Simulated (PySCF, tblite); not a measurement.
**C4H11BSi: geometry, infrared bands and NMR shifts**

What infrared bands and NMR shifts should C4H11BSi (`CB(C)[SiH]1CC1`) show?

Computed with tblite 0.8.0 and PySCF 2.14.0, with density-fitted response routines of our own, on a single molecule in the gas phase. Atoms are numbered from 0 throughout.

## (1) The molecule as given

17 atoms, charge 0, multiplicity 1; geometry from: force field or distance geometry start.

Bonds of the start (Å): C0–B1 1.58, B1–C2 1.59, B1–Si3 1.95, Si3–C4 1.90, C4–C5 1.48, C5–Si3 1.89, C0–H6 1.11, C0–H7 1.11, C0–H8 1.11, C2–H9 1.11, C2–H10 1.12, C2–H11 1.10, Si3–H12 1.45, C4–H13 1.10, C4–H14 1.11, C5–H15 1.11, C5–H16 1.11.

## (2) Optimising the geometry with GFN2-xTB

What the job is given:

```
{"job": {"kind": "relax", "xc": "GFN2-xTB", "basis": "xTB"}, "charge": 0, "multiplicity": 1}
C     -1.586400     1.385800     0.706300
B     -0.962400     0.165500    -0.084000
C     -1.758800    -1.200900    -0.232500
Si     0.835600     0.329100    -0.812600
C      1.972200    -0.876900     0.126100
C      2.213700     0.540600     0.463000
H     -2.612700     1.132300     1.060200
H     -1.652300     2.270000     0.034300
H     -0.952400     1.639400     1.580100
H     -2.009700    -1.607500     0.772100
H     -2.714200    -1.003000    -0.787600
H     -1.170300    -1.944500    -0.796500
H      1.108700     0.168800    -2.229400
H      1.487200    -1.461000     0.922300
H      2.767900    -1.322100    -0.502400
H      3.156900     0.960200     0.062500
H      1.869900     0.836300     1.481400
```

Run with:

```sh
> OMP_NUM_THREADS=1 python probes_run.py task.json out
```

This one command runs all jobs of the session in turn.

Output:

```text
step      E/eV     max force
  0    -463.37697    1.699
  1    -463.52474    0.740
  2    -463.62560    0.860
  3    -463.68162    0.531
  4    -463.71021    0.347
  5    -463.72795    0.327
  6    -463.74250    0.318
  7    -463.75476    0.322
  8    -463.76343    0.247
  9    -463.77064    0.210
 10    -463.77806    0.289
 11    -463.78534    0.322
 12    -463.79125    0.263
 13    -463.79531    0.147
 14    -463.79822    0.143
 15    -463.80113    0.153
 16    -463.80414    0.161
 17    -463.80661    0.134
 18    -463.80857    0.136
 19    -463.81048    0.134
 20    -463.81278    0.179
 21    -463.81571    0.191
 22    -463.81883    0.178
 23    -463.82116    0.121
 24    -463.82247    0.077
 25    -463.82333    0.086
 26    -463.82423    0.089
 27    -463.82521    0.094
 28    -463.82613    0.059
 29    -463.82694    0.060
 30    -463.82781    0.061
 31    -463.82883    0.092
 32    -463.82988    0.084
 33    -463.83083    0.079
 34    -463.83173    0.081
 35    -463.83275    0.108
 36    -463.83411    0.143
 37    -463.83576    0.131
 38    -463.83741    0.112
 39    -463.83882    0.104
 40    -463.83999    0.099
 41    -463.84101    0.105
 42    -463.84210    0.104
 43    -463.84334    0.128
 44    -463.84468    0.110
 45    -463.84597    0.084
 46    -463.84708    0.073
 47    -463.84797    0.071
 48    -463.84865    0.067
 49    -463.84908    0.042
 50    -463.84933    0.036
 51    -463.84957    0.041
 52    -463.84995    0.070
 53    -463.85048    0.084
 54    -463.85098    0.063
 55    -463.85129    0.034
 56    -463.85147    0.033
 57    -463.85167    0.044
 58    -463.85192    0.056
 59    -463.85222    0.045
 60    -463.85252    0.045
 61    -463.85286    0.045
 62    -463.85335    0.082
 63    -463.85402    0.095
 64    -463.85476    0.104
 65    -463.85539    0.068
 66    -463.85602    0.075
 67    -463.85684    0.090
 68    -463.85816    0.137
 69    -463.86009    0.151
 70    -463.86279    0.171
 71    -463.86665    0.188
 72    -463.87250    0.248
 73    -463.88159    0.259
 74    -463.88376    0.534
 75    -463.90576    0.436
 76    -463.91624    0.274
 77    -463.93054    0.330
 78    -463.93995    0.450
 79    -463.92945    0.679
 80    -463.95649    0.384
 81    -463.96176    0.371
 82    -463.97094    0.191
 83    -463.97573    0.244
 84    -463.98115    0.159
 85    -463.98760    0.108
 86    -463.99093    0.138
 87    -463.99446    0.138
 88    -463.99736    0.118
 89    -464.00052    0.148
 90    -464.00349    0.172
 91    -464.00685    0.161
 92    -464.00908    0.239
 93    -464.01079    0.111
 94    -464.01264    0.081
 95    -464.01509    0.128
 96    -464.01761    0.125
 97    -464.02066    0.142
 98    -464.02248    0.146
 99    -464.02448    0.151
100    -464.02597    0.118
101    -464.02752    0.076
102    -464.02888    0.066
103    -464.02967    0.065
104    -464.03083    0.074
105    -464.03202    0.083
106    -464.03282    0.067
107    -464.03342    0.044
108    -464.03372    0.062
109    -464.03395    0.046
110    -464.03419    0.038
111    -464.03447    0.029
112    -464.03460    0.031
113    -464.03471    0.025
114    -464.03481    0.027
115    -464.03495    0.033
116    -464.03509    0.027
117    -464.03523    0.034
118    -464.03538    0.033
119    -464.03556    0.036
120    -464.03583    0.044
121    -464.03620    0.053
122    -464.03661    0.048
123    -464.03692    0.034
124    -464.03714    0.032
125    -464.03732    0.029
126    -464.03750    0.032
127    -464.03766    0.031
128    -464.03778    0.026
129    -464.03788    0.022
130    -464.03799    0.023
131    -464.03810    0.020
132    -464.03818    0.018
133    -464.03823    0.018
134    -464.03827    0.016
135    -464.03832    0.016
136    -464.03837    0.016
137    -464.03841    0.012
138    -464.03843    0.008
```


Along the way: (not every step is listed)

```csv
step,energy from step 0 (eV),largest force (eV/Å)
0,0.0000,1.6991
1,-0.1478,0.7396
2,-0.2486,0.8598
3,-0.3047,0.5313
4,-0.3332,0.3469
5,-0.3510,0.3274
6,-0.3655,0.3176
7,-0.3778,0.3221
8,-0.3865,0.2473
20,-0.4358,0.1792
32,-0.4529,0.0843
44,-0.4677,0.1099
56,-0.4745,0.0333
68,-0.4812,0.1366
80,-0.5795,0.3842
92,-0.6321,0.2386
104,-0.6539,0.0743
116,-0.6581,0.0273
128,-0.6608,0.0257
133,-0.6613,0.0175
134,-0.6613,0.0159
135,-0.6614,0.0157
136,-0.6614,0.0158
137,-0.6614,0.0124
138,-0.6615,0.0083
```

Close pairs (by a distance rule), those that changed most:

```csv
bond,before (Å),after (Å),change (Å)
C5–H16,1.115,1.080,-0.035
C2–H10,1.123,1.088,-0.034
C4–H14,1.107,1.079,-0.028
C5–H15,1.107,1.079,-0.028
C4–C5,1.477,1.504,+0.027
B1–Si3,1.947,1.921,-0.026
C0–H6,1.115,1.090,-0.025
Si3–C5,1.890,1.911,+0.022
```

The end geometry stands in the next job.

## (3) Infrared spectrum with GFN2-xTB

What the job is given:

```
{"job": {"kind": "ir", "xc": "GFN2-xTB", "basis": "xTB"}, "charge": 0, "multiplicity": 1}
C     -1.351076     0.872398     1.139242
B     -1.006524    -0.118482    -0.041415
C     -2.197552    -0.796384    -0.829626
Si     0.806866    -0.500329    -0.546224
C      2.196943    -0.442600     0.764209
C      2.197430     0.750270    -0.151263
H     -2.133662     0.482237     1.789807
H     -1.751565     1.798745     0.722921
H     -0.504268     1.147538     1.764573
H     -2.178106    -1.877020    -0.678637
H     -3.187812    -0.450550    -0.539231
H     -2.099256    -0.653490    -1.906084
H      1.255139    -1.354384    -1.655149
H      1.941568    -0.259188     1.797702
H      3.030287    -1.121737     0.668561
H      3.032651     0.834252    -0.829502
H      1.941939     1.700753     0.293325
```

Output:

```text
mode    cm-1     km/mol
  1     -15.6      0.19
  2      62.9      0.33
  3      69.1      3.34
  4     100.4      1.54
  5     125.8      1.30
  6     245.5      1.38
  7     284.2      5.13
  8     328.8      0.31
  9     505.9     53.10
 10     548.1      6.17
 11     639.8     29.32
 12     653.9     16.14
 13     698.3     21.34
 14     715.1      4.26
 15     732.9     12.66
 16     760.8     56.96
 17     842.0     31.88
 18     844.6     96.05
 19     857.6     29.96
 20     871.2      3.19
 21     988.6    161.39
 22    1022.5     16.99
 23    1104.1    120.44
 24    1113.7    105.59
 25    1139.9     39.51
 26    1174.3      0.00
 27    1385.9     31.52
 28    1394.6     15.45
 29    1435.3      0.35
 30    1462.3      3.79
 31    1485.8      1.13
 32    1493.1      2.75
 33    1495.2      1.73
 34    1500.8      2.21
 35    2207.5    391.04
 36    2981.9      1.69
 37    2985.1     46.67
 38    3003.7     17.51
 39    3008.4     36.05
 40    3025.1     30.22
 41    3028.6     32.87
 42    3061.9     24.95
 43    3069.4     26.44
 44    3074.3     11.29
 45    3092.0     72.90
```

Hardware: 1 thread of Intel Xeon at 2.50GHz, shared host.

The strongest bands and the atoms that carry them (share of the mass-weighted mode):

```csv
cm⁻¹,km/mol,atoms
506,53.1,H12 76 %
761,57.0,"H13 20 %, H16 19 %, H14 19 %, H15 18 %"
845,96.0,"B1 23 %, H9 19 %, H7 14 %, H11 11 %"
989,161.4,"H13 21 %, H16 21 %, H14 19 %, H15 19 %"
1104,120.4,"C5 22 %, C4 22 %, B1 19 %"
1114,105.6,"B1 62 %, C0 12 %"
2208,391.0,H12 97 %
3092,72.9,"H15 35 %, H14 32 %, H16 13 %, H13 10 %"
```

## (4) Nuclear shieldings: PBE0/pcSseg-1

Settings changed since step 3:

```diff
@@ -1,2 +1,2 @@
-{"job": {"kind": "ir", "xc": "GFN2-xTB", "basis": "xTB"}, "charge": 0, "multiplicity": 1}
+{"job": {"kind": "nmr", "xc": "PBE0", "basis": "pcSseg-1"}, "charge": 0, "multiplicity": 1}
 C     -1.351076     0.872398     1.139242
```

Method: GIAO PBE0/pcSseg-1 NMR shielding, non-relativistic, gas phase.

Output:

```text
coarse grid: 13880 points
cycle   1  E = -472.8535327288  dE =  4.282e-01  |g| = 5.267e-01  |ddm| = 3.576e+00
cycle   2  E = -472.8091397169  dE =  4.439e-02  |g| = 6.588e-01  |ddm| = 1.090e+00
cycle   3  E = -472.9270691497  dE = -1.179e-01  |g| = 9.167e-02  |ddm| = 7.077e-01
cycle   4  E = -472.9294987269  dE = -2.430e-03  |g| = 2.856e-02  |ddm| = 1.439e-01
cycle   5  E = -472.9297423364  dE = -2.436e-04  |g| = 3.964e-03  |ddm| = 3.340e-02
cycle   6  E = -472.9297474398  dE = -5.103e-06  |g| = 1.107e-03  |ddm| = 8.060e-03
final grid: 127064 points
cycle   7  E = -472.9619029792  dE = -3.499e-05  |g| = 8.549e-03  |ddm| = 2.681e-02
cycle   8  E = -472.9618921274  dE =  1.085e-05  |g| = 1.063e-02  |ddm| = 1.613e-02
cycle   9  E = -472.9619218122  dE = -2.968e-05  |g| = 1.258e-03  |ddm| = 1.009e-02
cycle  10  E = -472.9619223171  dE = -5.049e-07  |g| = 1.783e-04  |ddm| = 1.772e-03
cycle  11  E = -472.9619223258  dE = -8.663e-09  |g| = 3.759e-05  |ddm| = 2.112e-04
cycle  12  E = -472.9619223262  dE = -3.781e-10  |g| = 1.280e-05  |ddm| = 6.954e-05
converged SCF energy = -472.9619223262

GIAO shielding tensors (ppm)
atom      isotropic    diamagn.    paramagn.     s11        s22        s33       span
  0 C      168.820     253.319     -84.499    143.384    177.885    185.191     41.807
  1 B       -8.341     192.806    -201.147   -104.542    -49.727    129.246    233.788
  2 C      162.992     252.666     -89.674    127.333    178.732    182.910     55.577
  3 Si     528.156     884.000    -355.843    378.425    409.826    796.217    417.791
  4 C      180.447     255.963     -75.517    164.466    181.479    195.395     30.929
  5 C      181.155     255.940     -74.785    165.634    182.092    195.737     30.102
  6 H       30.565      30.600      -0.035     26.657     29.025     36.013      9.356
  7 H       30.943      30.688       0.254     26.839     29.327     36.662      9.823
  8 H       30.514      33.478      -2.963     25.330     32.038     34.176      8.846
  9 H       30.360      30.163       0.198     26.496     29.434     35.152      8.656
 10 H       30.232      30.356      -0.124     26.750     29.343     34.604      7.854
 11 H       30.043      30.543      -0.499     26.154     29.619     34.356      8.202
 12 H       29.546      30.097      -0.551     22.846     27.042     38.752     15.906
 13 H       30.666      32.748      -2.082     25.614     27.005     39.380     13.766
 14 H       30.716      30.548       0.168     25.500     25.856     40.793     15.293
 15 H       30.737      30.646       0.091     25.469     25.903     40.841     15.372
 16 H       30.656      32.969      -2.313     25.532     27.067     39.370     13.838
```

Run time: 67 s. Hardware: 1 thread of Intel Xeon at 2.50GHz, shared host; peak memory 0.75 GiB.

Shifts follow as δ = σ(reference) − σ, with reference shieldings (ppm) from runs at the same level and on the same kind of geometry: 1H TMS 31.72, 13C TMS 186.9, 29Si TMS 349.2, 11B BF3·OEt2 100.1. The references are single molecules in the gas phase. Atoms listed in one row are averaged.

```csv
atoms,environment,σ (ppm),δ (ppm),δ scaled to CDCl3
"C0, C2",methyl carbon bonded to B,165.9,21.0,18.6
"C4, C5",three-membered-ring carbon,180.8,6.1,4.1
H12,"hydrogen on a silicon bonded to 2 C, B, in a 3-membered ring",29.55,2.17,–
"H6, H7, H8, H9, H10, H11",hydrogen on a methyl carbon bonded to B,30.44,1.27,1.31
"H13, H16",hydrogen on a three-membered-ring carbon,30.66,1.06,1.10
"H14, H15",hydrogen on a three-membered-ring carbon,30.73,0.99,1.04
B1,"boron bonded to 2 C, Si",-8.3,108.4,–
Si3,"silicon bonded to 2 C, B, H, in a 3-membered ring",528.2,-179.0,–
```

The scaled column applies a straight-line fit of computed shieldings to shifts measured in CDCl3 (root-mean-square error 0.16 ppm for H, 1.9 ppm for C).

The run also stored atomic charges by several schemes (e):

```csv
atoms,Mulliken,IAO,Hirshfeld,ESP fit
"C0, C2",-0.51,-0.56,-0.19,-0.90
B1,0.11,0.05,0.12,0.85
Si3,0.46,0.57,0.22,-0.30
"C4, C5",-0.44,-0.48,-0.15,-0.33
```

Mayer bond orders: C0–B1 1.08, B1–C2 1.03, B1–Si3 1.02, Si3–C4 0.91, C4–C5 0.95, C5–Si3 0.91.

Ring of atoms Si3, C4, C5: NICS(0) -31.6, NICS(1) -8.6, NICS(1)zz -20.9 ppm (means of both faces).

In rings of three or four atoms NICS is ruled by the nearby σ bonds, so it says little on aromaticity.

## (5) Outcome

| quantity | value |
| --- | --- |
| strongest single infrared mode (GFN2-xTB) | 2208 cm⁻¹, 391 km/mol |
| zero-point energy (GFN2-xTB) | 86.7 kcal/mol |
| 13C shifts against TMS (PBE0/pcSseg-1, means over atoms taken as alike) | 21.0, 6.1 ppm |
| 1H shifts against TMS (PBE0/pcSseg-1, means over atoms taken as alike) | 2.17, 1.27, 1.06, 0.99 ppm |
| 11B shifts against BF3·OEt2 (PBE0/pcSseg-1) | 108.4 ppm |
| 29Si shifts against TMS (PBE0/pcSseg-1) | -179.0 ppm |

**Reading.** Relaxing lowered the energy by 0.661 eV in 138 steps; the close pair that moved most is C5–H16, from 1.115 to 1.080 Å. The lowest mode is slightly imaginary (16i cm⁻¹), a soft motion within the noise of the Hessian, so the minimum is not strictly shown. The strongest single mode, at 2208 cm⁻¹, moves mainly H12. Unscaled tight-binding wavenumbers are off by several per cent, some by more. Its intensities can rank the bands wrongly. At PBE0/pcSseg-1: Shielding is most anisotropic at Si3 (span 418 ppm, paramagnetic term -356 ppm).
